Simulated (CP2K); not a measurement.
**BLYP-D3(BJ)/DZVP-MOLOPT-SR-GTH (core potential) run of CH5FOSi (SMILES CO[SiH2]F)**

What is the energy change on altering one bond length of CH5FOSi at BLYP-D3(BJ)/DZVP-MOLOPT-SR-GTH (core potential)? 

Program for the calculation: CP2K 2026.2.

1 further run of the same task is left out (set aside as unsound or not needed).

## 1. The system as given

CH5FOSi: 9 atoms, total charge 0, spin state singlet. SMILES: `CO[SiH2]F`. The shape is that of a PBE0-D4/def2-TZVP optimisation. This is one conformer, not always the lowest.

Bond lengths: C1–O2 1.412 Å, O2–Si3 1.623 Å, Si3–F4 1.598 Å, C1–H5 1.094 Å, C1–H6 1.091 Å, C1–H7 1.096 Å, Si3–H8 1.474 Å, Si3–H9 1.483 Å. Some angles: C1–O2–Si3 125.2°, O2–Si3–F4 111.1°, O2–C1–H5 110.6°, O2–C1–H6 108.3°, O2–C1–H7 111.7°, O2–Si3–H8 106.8°, O2–Si3–H9 110.6°, F4–Si3–H8 108.2°, F4–Si3–H9 105.9°, H5–C1–H6 108.8°.

## 2. A single-point energy at BLYP-D3(BJ)/DZVP-MOLOPT-SR-GTH (core potential)

Contents of molecule.xyz:

```xyz
9

C     -0.280200     1.150700    -0.688400
O     -0.743600    -0.064200    -0.138000
Si     0.168900    -1.127700     0.679900
F      1.202000    -1.865200    -0.290100
H      0.189600     0.979000    -1.660800
H     -1.135900     1.813600    -0.823000
H      0.443400     1.643500    -0.029000
H     -0.748200    -2.141700     1.231900
H      0.992400    -0.434200     1.700300
```

Contents of qs.inp:

```
&GLOBAL
  PROJECT qs
  RUN_TYPE ENERGY
  PRINT_LEVEL MEDIUM
&END GLOBAL
&FORCE_EVAL
  METHOD QUICKSTEP
  &DFT
    BASIS_SET_FILE_NAME BASIS_MOLOPT
    POTENTIAL_FILE_NAME GTH_POTENTIALS
    CHARGE 0
    MULTIPLICITY 1
    ! Quickstep
    &QS
      METHOD GPW
      EPS_DEFAULT 1.0E-10
    &END QS
    &MGRID
      CUTOFF 400
      REL_CUTOFF 50
      NGRIDS 4
    &END MGRID
    &POISSON
      PERIODIC NONE
      POISSON_SOLVER MULTIPOLE
    &END POISSON
    &SCF
      SCF_GUESS ATOMIC
      EPS_SCF 1.0E-06
      MAX_SCF 40
      &OT ON
        MINIMIZER DIIS
        PRECONDITIONER FULL_ALL
      &END OT
      &OUTER_SCF
        EPS_SCF 1.0E-06
        MAX_SCF 8
      &END OUTER_SCF
    &END SCF
    &XC
      &XC_FUNCTIONAL BLYP
      &END XC_FUNCTIONAL
      &VDW_POTENTIAL
        POTENTIAL_TYPE PAIR_POTENTIAL
        &PAIR_POTENTIAL
          TYPE DFTD3(BJ)
          PARAMETER_FILE_NAME dftd3.dat
          REFERENCE_FUNCTIONAL BLYP
          R_CUTOFF 15
        &END PAIR_POTENTIAL
      &END VDW_POTENTIAL
    &END XC
    ! extra output
    &PRINT
      &MOMENTS
        PERIODIC F
        REFERENCE COM
        MAX_MOMENT 1
      &END MOMENTS
      &MO_CUBES
        NLUMO 5
        NHOMO -1
        WRITE_CUBE F
      &END MO_CUBES
      &HIRSHFELD OFF
      &END HIRSHFELD
    &END PRINT
  &END DFT
  ! atoms, cell and kinds
  &SUBSYS
    ! box in angstrom
    &CELL
      ABC [angstrom] 9.3 11 10.4
      PERIODIC NONE
    &END CELL
    &TOPOLOGY
      COORD_FILE_NAME molecule.xyz
      COORD_FILE_FORMAT XYZ
      &CENTER_COORDINATES
      &END CENTER_COORDINATES
    &END TOPOLOGY
    &KIND C
      BASIS_SET DZVP-MOLOPT-SR-GTH-q4
      POTENTIAL GTH-BLYP-q4
    &END KIND
    &KIND O
      BASIS_SET DZVP-MOLOPT-SR-GTH-q6
      POTENTIAL GTH-BLYP-q6
    &END KIND
    &KIND Si
      BASIS_SET DZVP-MOLOPT-SR-GTH-q4
      POTENTIAL GTH-BLYP-q4
    &END KIND
    &KIND F
      BASIS_SET DZVP-MOLOPT-SR-GTH-q7
      POTENTIAL GTH-BLYP-q7
    &END KIND
    &KIND H
      BASIS_SET DZVP-MOLOPT-SR-GTH-q1
      POTENTIAL GTH-BLYP-q1
    &END KIND
  &END SUBSYS
&END FORCE_EVAL
```

Command:

```bash
$ OMP_NUM_THREADS=1 cp2k.psmp -i qs.inp -o qs.out
```

What it wrote:

```text
CP2K| version string:                                       CP2K version 2026.2
[...]
 GLOBAL| Method name                                                        CP2K
[...]
 GLOBAL| Run type                                                         ENERGY
[...]
 DFT| Spin restricted Kohn-Sham (RKS) calculation                            RKS
 DFT| Multiplicity                                                             1
[...]
 DFT| Charge                                                                   0
[...]
 FUNCTIONAL| BECKE88:
 FUNCTIONAL| LYP:
[...]
 QS| Method:                                                                 GPW
[...]
 QS| Density cutoff [a.u.]:                                                200.0
[...]
 QS| Relative density cutoff [a.u.]:                                        25.0
[...]
                             - Atoms:                                          9
[...]
                             - Spherical basis functions:                     77
[...]
 Number of electrons:                                                         26
[...]
     1 OT DIIS     0.15E+00    1.0     0.22118507       -49.8233924727 -4.98E+01
[...]
    34 OT DIIS     0.15E+00    1.0     0.00000086       -52.8787286006 -7.35E-11
  *** SCF run converged in    34 steps ***
[...]
  Overlap energy of the core charge distribution:               0.00000087319685
  Self energy of the core charge distribution:               -137.02110444072895
  Core Hamiltonian energy:                                     39.34961975188703
  Hartree energy:                                              57.76418856634903
  Exchange-correlation energy:                                -12.96032925963883
  Dispersion energy:                                           -0.01110409170351
  Total energy:                                               -52.87872860063838
[...]
                     Mulliken Population Analysis
 #  Atom  Element  Kind  Atomic population                           Net charge
       1     C        1          4.102089                             -0.102089
       2     O        2          6.309699                             -0.309699
       3     Si       3          3.533939                              0.466061
       4     F        4          7.342645                             -0.342645
       5     H        5          0.924585                              0.075415
       6     H        5          0.925698                              0.074302
       7     H        5          0.930629                              0.069371
       8     H        5          0.962883                              0.037117
       9     H        5          0.967835                              0.032165
 # Total charge                             26.000000                  0.000000
[...]
  Dipole moment [Debye]
    X= -0.7224707E-01 Y=  0.1539583E+01 Z=  0.4099818E+00  Total=      1.5948734
[...]
 HOMO - LUMO gap [eV] :    7.321129
 ENERGY| Total FORCE_EVAL ( QS ) energy [hartree]            -52.878728600638382
[...]
```

Run time: 38 s. Hardware: 1 thread of Arm Neoverse V1, shared host; peak memory 0.86 GiB.

## 3. The distorted shape, same level

Contents of qs.inp:

```
&FORCE_EVAL
   METHOD Quickstep
   &DFT
      BASIS_SET_FILE_NAME BASIS_MOLOPT
      POTENTIAL_FILE_NAME GTH_POTENTIALS
      CHARGE 0
      MULTIPLICITY 1
      &QS
         METHOD GPW
         EPS_DEFAULT 1.0E-10
      &END QS
      &MGRID
         CUTOFF 400
         REL_CUTOFF 50
         NGRIDS 4
      &END MGRID
      &POISSON
         PERIODIC NONE
         POISSON_SOLVER MULTIPOLE
      &END POISSON
      &SCF
         SCF_GUESS ATOMIC
         EPS_SCF 1.0E-06
         MAX_SCF 50
         &OT ON
            MINIMIZER DIIS
            PRECONDITIONER FULL_SINGLE_INVERSE
         &END OT
         &OUTER_SCF
            EPS_SCF 1.0E-06
            MAX_SCF 10
         &END OUTER_SCF
      &END SCF
      &XC
         &XC_FUNCTIONAL BLYP
         &END XC_FUNCTIONAL
         &VDW_POTENTIAL
            POTENTIAL_TYPE PAIR_POTENTIAL
            &PAIR_POTENTIAL
               TYPE DFTD3(BJ)
               PARAMETER_FILE_NAME dftd3.dat
               REFERENCE_FUNCTIONAL BLYP
               R_CUTOFF 15
            &END PAIR_POTENTIAL
         &END VDW_POTENTIAL
      &END XC
      &PRINT
         &MOMENTS
            PERIODIC F
            REFERENCE COM
            MAX_MOMENT 1
         &END MOMENTS
         &MO_CUBES
            NLUMO 5
            NHOMO -1
            WRITE_CUBE F
         &END MO_CUBES
         &HIRSHFELD OFF
         &END HIRSHFELD
      &END PRINT
   &END DFT
   &SUBSYS
      &CELL
         ABC [angstrom] 9.6 11.3 10.6
         PERIODIC NONE
      &END CELL
      &COORD
         UNIT bohr
         C     -1.0468062     2.7774155    -1.7645620
         O     -1.9225053     0.4815873    -0.7244567
         Si     0.3191747    -2.1310442     1.2848248
         F      2.2714508    -3.5247172    -0.5482095
         H     -0.1590129     2.4529495    -3.6021317
         H     -2.6638449     4.0301150    -2.0189191
         H      0.3205996     3.7086726    -0.5184766
         H     -1.4138931    -4.0472264     2.3279536
         H      1.8753642    -0.8205191     3.2131013
      &END COORD
      &TOPOLOGY
         &CENTER_COORDINATES
         &END CENTER_COORDINATES
      &END TOPOLOGY
      &KIND C
         BASIS_SET DZVP-MOLOPT-SR-GTH-q4
         POTENTIAL GTH-BLYP-q4
      &END KIND
      &KIND O
         BASIS_SET DZVP-MOLOPT-SR-GTH-q6
         POTENTIAL GTH-BLYP-q6
      &END KIND
      &KIND Si
         BASIS_SET DZVP-MOLOPT-SR-GTH-q4
         POTENTIAL GTH-BLYP-q4
      &END KIND
      &KIND F
         BASIS_SET DZVP-MOLOPT-SR-GTH-q7
         POTENTIAL GTH-BLYP-q7
      &END KIND
      &KIND H
         BASIS_SET DZVP-MOLOPT-SR-GTH-q1
         POTENTIAL GTH-BLYP-q1
      &END KIND
   &END SUBSYS
&END FORCE_EVAL

&GLOBAL
   PROJECT_NAME qs
   RUN_TYPE ENERGY
   PRINT_LEVEL MEDIUM
&END GLOBAL
```

Command:

```bash
$ OMP_NUM_THREADS=1 cp2k.psmp -i qs.inp -o qs.out
```

What it wrote:

```text
CP2K| version string:                                       CP2K version 2026.2
[...]
 GLOBAL| Method name                                                        CP2K
[...]
 GLOBAL| Run type                                                         ENERGY
[...]
 DFT| Spin restricted Kohn-Sham (RKS) calculation                            RKS
 DFT| Multiplicity                                                             1
[...]
 DFT| Charge                                                                   0
[...]
 FUNCTIONAL| BECKE88:
 FUNCTIONAL| LYP:
[...]
 QS| Method:                                                                 GPW
[...]
 QS| Density cutoff [a.u.]:                                                200.0
[...]
 QS| Relative density cutoff [a.u.]:                                        25.0
[...]
                             - Atoms:                                          9
[...]
                             - Spherical basis functions:                     77
[...]
 Number of electrons:                                                         26
[...]
     1 OT DIIS     0.80E-01    0.9     0.17590725       -49.9687815106 -5.00E+01
[...]
    35 OT DIIS     0.80E-01    0.9     0.00000099       -52.8220164620 -3.50E-10
  *** SCF run converged in    35 steps ***
[...]
  Overlap energy of the core charge distribution:               0.00000086477016
  Self energy of the core charge distribution:               -137.02110444072895
  Core Hamiltonian energy:                                     38.88024583065546
  Hartree energy:                                              58.15536229192514
  Exchange-correlation energy:                                -12.82644165103412
  Dispersion energy:                                           -0.01007935754598
  Total energy:                                               -52.82201646195827
[...]
                     Mulliken Population Analysis
 #  Atom  Element  Kind  Atomic population                           Net charge
       1     C        1          4.114661                             -0.114661
       2     O        2          6.421417                             -0.421417
       3     Si       3          3.443622                              0.556378
       4     F        4          7.311045                             -0.311045
       5     H        5          0.932940                              0.067060
       6     H        5          0.929026                              0.070974
       7     H        5          0.936285                              0.063715
       8     H        5          0.954189                              0.045811
       9     H        5          0.956815                              0.043185
 # Total charge                             26.000000                  0.000000
[...]
  Dipole moment [Debye]
    X=  0.7318063E+00 Y=  0.6879567E-01 Z=  0.1512911E+01  Total=      1.6820144
[...]
 HOMO - LUMO gap [eV] :    4.004804
 ENERGY| Total FORCE_EVAL ( QS ) energy [hartree]            -52.822016461958270
[...]
```

Wall time 35 s (1 thread of Arm Neoverse V1, shared host); peak memory 0.87 GiB.

## 4. Outcome

Level: BLYP-D3(BJ)/DZVP-MOLOPT-SR-GTH (core potential).

| quantity | value |
| --- | --- |
| first shape: total energy | -52.87873 Eh |
| first shape: dipole moment | 1.59 D |
| first shape: HOMO energy | -7.09 eV |
| first shape: LUMO energy | 0.23 eV |
| first shape: HOMO–LUMO gap | 7.32 eV |
| first shape: dispersion energy | -29.15 kJ/mol |
| distorted shape: total energy | -52.82202 Eh |
| distorted shape: dipole moment | 1.68 D |
| distorted shape: HOMO energy | -5.65 eV |
| distorted shape: LUMO energy | -1.65 eV |
| distorted shape: HOMO–LUMO gap | 4.00 eV |
| distorted shape: dispersion energy | -26.46 kJ/mol |
| energy change with the O2–Si3 bond stretched from 1.623 to 2.109 Å | 1.543 eV |

With the O2–Si3 bond stretched from 1.623 to 2.109 Å the energy rises by 1.54 eV (149 kJ/mol). The first shape isn't relaxed at this level, so the change isn't measured from a minimum.
